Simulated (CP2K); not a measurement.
# PBE0/TZV2P-MOLOPT-PBE0-GTH (core potential) run of CH4F2Si (SMILES C[SiH](F)F)

Aim: the energy change on altering one bond length of CH4F2Si at PBE0/TZV2P-MOLOPT-PBE0-GTH (core potential), from 2 runs. 

The results are computed with CP2K 2026.2.

3 further runs of the same task are left out: 3 set aside as unsound or not needed.

## Step 1: The structure to begin with

CH4F2Si: 8 atoms, total charge 0, spin state singlet. SMILES: `C[SiH](F)F`. Geometry: relaxed at PBE0-D4/def2-TZVP.

Bond lengths: C1–Si2 1.840 Å, Si2–F3 1.591 Å, Si2–F4 1.591 Å, C1–H5 1.092 Å, C1–H6 1.093 Å, C1–H7 1.093 Å, Si2–H8 1.477 Å. Some angles: C1–Si2–F3 109.8°, C1–Si2–F4 109.8°, F3–Si2–F4 106.8°, C1–Si2–H8 114.8°, F3–Si2–H8 107.6°, F4–Si2–H8 107.6°, Si2–C1–H5 110.7°, Si2–C1–H6 110.6°, Si2–C1–H7 110.6°, H5–C1–H6 108.3°.

## Step 2: The energy at PBE0/TZV2P-MOLOPT-PBE0-GTH (core potential)

Input file molecule.xyz:

```xyz
8

C     -0.387100     0.881700    -0.174700
Si     0.329300    -0.775200     0.180600
F      1.916300    -0.678300     0.226700
F     -0.035400    -1.783900    -0.994000
H     -0.013400     1.269000    -1.125400
H     -0.122700     1.591000     0.613300
H     -1.476800     0.824400    -0.231400
H     -0.118100    -1.385700     1.449000
```

Input file gas.inp:

```
&GLOBAL
    PROJECT gas
    RUN_TYPE ENERGY
    PRINT_LEVEL MEDIUM
&END

&FORCE_EVAL
    METHOD QUICKSTEP
    &DFT
        BASIS_SET_FILE_NAME BASIS_MOLOPT_UZH
        BASIS_SET_FILE_NAME BASIS_ADMM_UZH
        POTENTIAL_FILE_NAME POTENTIAL_UZH
        &QS
            METHOD GPW
            EPS_DEFAULT 1.0E-10
        &END
        &MGRID
            CUTOFF 400
            REL_CUTOFF 50
            NGRIDS 4
        &END
        &POISSON
            PERIODIC NONE
            POISSON_SOLVER MULTIPOLE
        &END
        ! self-consistent field
        &SCF
            SCF_GUESS ATOMIC
            EPS_SCF 1.0E-06
            MAX_SCF 80
            ADDED_MOS 3
            &DIAGONALIZATION
                ALGORITHM STANDARD
            &END
            &MIXING
                METHOD DIRECT_P_MIXING
                ALPHA 0.4
            &END
        &END
        ! exchange and correlation
        &XC
            &XC_FUNCTIONAL
                &PBE
                    SCALE_X 0.75
                    SCALE_C 1.0
                &END
            &END
            ! exact exchange
            &HF
                FRACTION 0.25
                &SCREENING
                    EPS_SCHWARZ 1.0E-09
                &END
                &MEMORY
                    MAX_MEMORY 1050
                &END
            &END
        &END
        &AUXILIARY_DENSITY_MATRIX_METHOD
            ADMM_TYPE ADMMS
            EXCH_CORRECTION_FUNC PBEX
        &END
        ! extra output
        &PRINT
            &MOMENTS
                PERIODIC F
                REFERENCE COM
                MAX_MOMENT 1
            &END
            &MO ON
                ENERGIES T
                OCCUPATION_NUMBERS T
                NDIGITS 6
                &EACH
                    QS_SCF 0
                &END
                ADD_LAST NUMERIC
            &END
            &HIRSHFELD OFF
            &END
        &END
    &END
    ! structure
    &SUBSYS
        &CELL
            ABC 10.4 10.4 9.6
            PERIODIC NONE
        &END
        &TOPOLOGY
            COORD_FILE_NAME molecule.xyz
            COORD_FILE_FORMAT XYZ
            &CENTER_COORDINATES
            &END
        &END
        &KIND C
            BASIS_SET ORB TZV2P-MOLOPT-PBE0-GTH-q4
            BASIS_SET AUX_FIT admm-tzp-q4
            POTENTIAL GTH-PBE0-q4
        &END
        &KIND Si
            BASIS_SET ORB TZV2P-MOLOPT-PBE0-GTH-q4
            BASIS_SET AUX_FIT admm-tzp-q4
            POTENTIAL GTH-PBE0-q4
        &END
        &KIND F
            BASIS_SET ORB TZV2P-MOLOPT-PBE0-GTH-q7
            BASIS_SET AUX_FIT admm-tzp-q7
            POTENTIAL GTH-PBE0-q7
        &END
        &KIND H
            BASIS_SET ORB TZV2P-MOLOPT-PBE0-GTH-q1
            BASIS_SET AUX_FIT admm-tzp-q1
            POTENTIAL GTH-PBE0-q1
        &END
    &END
&END
```

Launch:

```bash
$ OMP_NUM_THREADS=1 cp2k.psmp -i gas.inp -o gas.out
```

Log:

```text
CP2K| version string:                                       CP2K version 2026.2
[...]
 GLOBAL| Method name                                                        CP2K
[...]
 GLOBAL| Run type                                                         ENERGY
[...]
 DFT| Spin restricted Kohn-Sham (RKS) calculation                            RKS
 DFT| Multiplicity                                                             1
[...]
 DFT| Charge                                                                   0
[...]
 FUNCTIONAL| PBE:
 QS| Method:                                                                 GPW
[...]
 QS| Density cutoff [a.u.]:                                                200.0
[...]
 QS| Relative density cutoff [a.u.]:                                        25.0
[...]
                             - Atoms:                                          8
[...]
                             - Spherical basis functions:                    172
[...]
 Number of electrons:                                                         26
[...]
     1 P_Mix/Diag. 0.40E+00    3.3     2.40772206       -58.1654979617 -5.82E+01
[...]
    15 DIIS/Diag.  0.34E-05    2.0     0.00000079       -60.5451102667 -2.00E-12
  *** SCF run converged in    15 steps ***
[...]
  Overlap energy of the core charge distribution:               0.00000102881122
  Self energy of the core charge distribution:               -160.20680065998479
  Core Hamiltonian energy:                                     44.89597363759793
  Hartree energy:                                              68.54080483188555
  Exchange-correlation energy:                                -10.57978279562973
  Hartree-Fock Exchange energy:                                -3.19530630940758
  Total energy:                                               -60.54511026672739
[...]
                     Mulliken Population Analysis
 #  Atom  Element  Kind  Atomic population                           Net charge
       1     C        1          4.319975                             -0.319975
       2     Si       2          3.083140                              0.916860
       3     F        3          7.381173                             -0.381173
       4     F        3          7.381346                             -0.381346
       5     H        4          0.919460                              0.080540
       6     H        4          0.923998                              0.076002
       7     H        4          0.923881                              0.076119
       8     H        4          1.067027                             -0.067027
 # Total charge                             26.000000                 -0.000000
[...]
  Dipole moment [Debye]
    X= -0.1339717E+01 Y=  0.1588376E+01 Z=  0.7081934E+00  Total=      2.1952939
 ENERGY| Total FORCE_EVAL ( QS ) energy [hartree]            -60.545110266727391
[...]
```

Wall time 33 s (1 thread of Arm Neoverse V2, shared host); peak memory 0.94 GiB.

## Step 3: The distorted shape at the same level

Input file qs.inp:

```
&GLOBAL
  PROJECT_NAME qs
  RUN_TYPE ENERGY
  PRINT_LEVEL MEDIUM
&END GLOBAL

&FORCE_EVAL
  METHOD QS
  &DFT
    BASIS_SET_FILE_NAME BASIS_MOLOPT_UZH
    BASIS_SET_FILE_NAME BASIS_ADMM_UZH
    POTENTIAL_FILE_NAME POTENTIAL_UZH
    &QS
      METHOD GPW
      EPS_DEFAULT 1.0E-10
    &END QS
    &MGRID
      CUTOFF 400
      REL_CUTOFF 50
      NGRIDS 4
    &END MGRID
    &POISSON
      PERIODIC NONE
      POISSON_SOLVER MULTIPOLE
    &END POISSON
    &SCF
      SCF_GUESS ATOMIC
      EPS_SCF 1.0E-06
      MAX_SCF 150
      ADDED_MOS 5
      &DIAGONALIZATION
        ALGORITHM STANDARD
      &END DIAGONALIZATION
      &MIXING
        METHOD DIRECT_P_MIXING
        ALPHA 0.4
      &END MIXING
    &END SCF
    &XC
      &XC_FUNCTIONAL
        &PBE
          SCALE_X 0.75
          SCALE_C 1.0
        &END PBE
      &END XC_FUNCTIONAL
      &HF
        FRACTION 0.25
        &SCREENING
          EPS_SCHWARZ 1.0E-09
        &END SCREENING
        &MEMORY
          MAX_MEMORY 1050
        &END MEMORY
      &END HF
    &END XC
    &AUXILIARY_DENSITY_MATRIX_METHOD
      ADMM_TYPE ADMMS
      EXCH_CORRECTION_FUNC PBEX
    &END AUXILIARY_DENSITY_MATRIX_METHOD
    &PRINT
      &MOMENTS
        PERIODIC F
        REFERENCE COM
        MAX_MOMENT 1
      &END MOMENTS
      &MO ON
        ENERGIES T
        OCCUPATION_NUMBERS T
        NDIGITS 6
        &EACH
          QS_SCF 0
        &END EACH
        ADD_LAST NUMERIC
      &END MO
      &HIRSHFELD OFF
      &END HIRSHFELD
    &END PRINT
  &END DFT
  &SUBSYS
    &CELL
      ABC 10.6 10.9 9.7
      PERIODIC NONE
    &END CELL
    &COORD
      C      4.585692     6.676680     4.460206
      Si     5.517008     4.522720     4.922094
      F      7.104008     4.619620     4.968194
      F      5.152308     3.514020     3.747494
      H      4.959392     7.063980     3.509506
      H      4.850092     7.385980     5.248206
      H      3.495992     6.619380     4.403506
      H      5.069608     3.912220     6.190494
    &END COORD
    &KIND C
      BASIS_SET ORB TZV2P-MOLOPT-PBE0-GTH-q4
      BASIS_SET AUX_FIT admm-tzp-q4
      POTENTIAL GTH-PBE0-q4
    &END KIND
    &KIND Si
      BASIS_SET ORB TZV2P-MOLOPT-PBE0-GTH-q4
      BASIS_SET AUX_FIT admm-tzp-q4
      POTENTIAL GTH-PBE0-q4
    &END KIND
    &KIND F
      BASIS_SET ORB TZV2P-MOLOPT-PBE0-GTH-q7
      BASIS_SET AUX_FIT admm-tzp-q7
      POTENTIAL GTH-PBE0-q7
    &END KIND
    &KIND H
      BASIS_SET ORB TZV2P-MOLOPT-PBE0-GTH-q1
      BASIS_SET AUX_FIT admm-tzp-q1
      POTENTIAL GTH-PBE0-q1
    &END KIND
  &END SUBSYS
&END FORCE_EVAL
```

Launch:

```bash
$ OMP_NUM_THREADS=1 cp2k.psmp qs.inp > qs.out
```

Log (excerpt; [...] marks lines left out):

```text
CP2K| version string:                                       CP2K version 2026.2
[...]
 GLOBAL| Method name                                                        CP2K
[...]
 GLOBAL| Run type                                                         ENERGY
[...]
 DFT| Spin restricted Kohn-Sham (RKS) calculation                            RKS
 DFT| Multiplicity                                                             1
[...]
 DFT| Charge                                                                   0
[...]
 FUNCTIONAL| PBE:
 QS| Method:                                                                 GPW
[...]
 QS| Density cutoff [a.u.]:                                                200.0
[...]
 QS| Relative density cutoff [a.u.]:                                        25.0
[...]
                             - Atoms:                                          8
[...]
                             - Spherical basis functions:                    172
[...]
 Number of electrons:                                                         26
[...]
     1 P_Mix/Diag. 0.40E+00    3.4     1.68620618       -58.2810471583 -5.83E+01
[...]
    15 DIIS/Diag.  0.87E-06    2.1     0.00000058       -60.4888804914 -1.87E-11
  *** SCF run converged in    15 steps ***
[...]
  Overlap energy of the core charge distribution:               0.00000102618527
  Self energy of the core charge distribution:               -160.20680065998479
  Core Hamiltonian energy:                                     44.56826947275004
  Hartree energy:                                              68.80123536877223
  Exchange-correlation energy:                                -10.48971756029035
  Hartree-Fock Exchange energy:                                -3.16186813881104
  Total energy:                                               -60.48888049137865
[...]
                     Mulliken Population Analysis
 #  Atom  Element  Kind  Atomic population                           Net charge
       1     C        1          4.349846                             -0.349846
       2     Si       2          3.093754                              0.906246
       3     F        3          7.361541                             -0.361541
[...]
  Dipole moment [Debye]
    X= -0.1041456E+01 Y=  0.8475112E+00 Z=  0.9043901E+00  Total=      1.6188972
 ENERGY| Total FORCE_EVAL ( QS ) energy [hartree]            -60.488880491378652
[...]
```

Run time: 35 s. Hardware: 1 thread of Arm Neoverse V2, shared host; peak memory 1 GiB.

## Step 4: Outcome

At PBE0/TZV2P-MOLOPT-PBE0-GTH (core potential):

```
                                                          quantity         value
                                         first shape: total energy  -60.54511 Eh
                                        first shape: dipole moment        2.20 D
                                          first shape: HOMO energy      -9.41 eV
                                          first shape: LUMO energy       0.95 eV
                                        first shape: HOMO–LUMO gap      10.36 eV
                                     distorted shape: total energy  -60.48888 Eh
                                    distorted shape: dipole moment        1.62 D
                                      distorted shape: HOMO energy      -8.34 eV
                                      distorted shape: LUMO energy      -0.12 eV
                                    distorted shape: HOMO–LUMO gap       8.22 eV
energy change with the C1–Si2 bond stretched from 1.840 to 2.392 Å      1.530 eV
```

What this shows: With the C1–Si2 bond stretched from 1.840 to 2.392 Å the energy rises by 1.53 eV (35 kcal/mol).
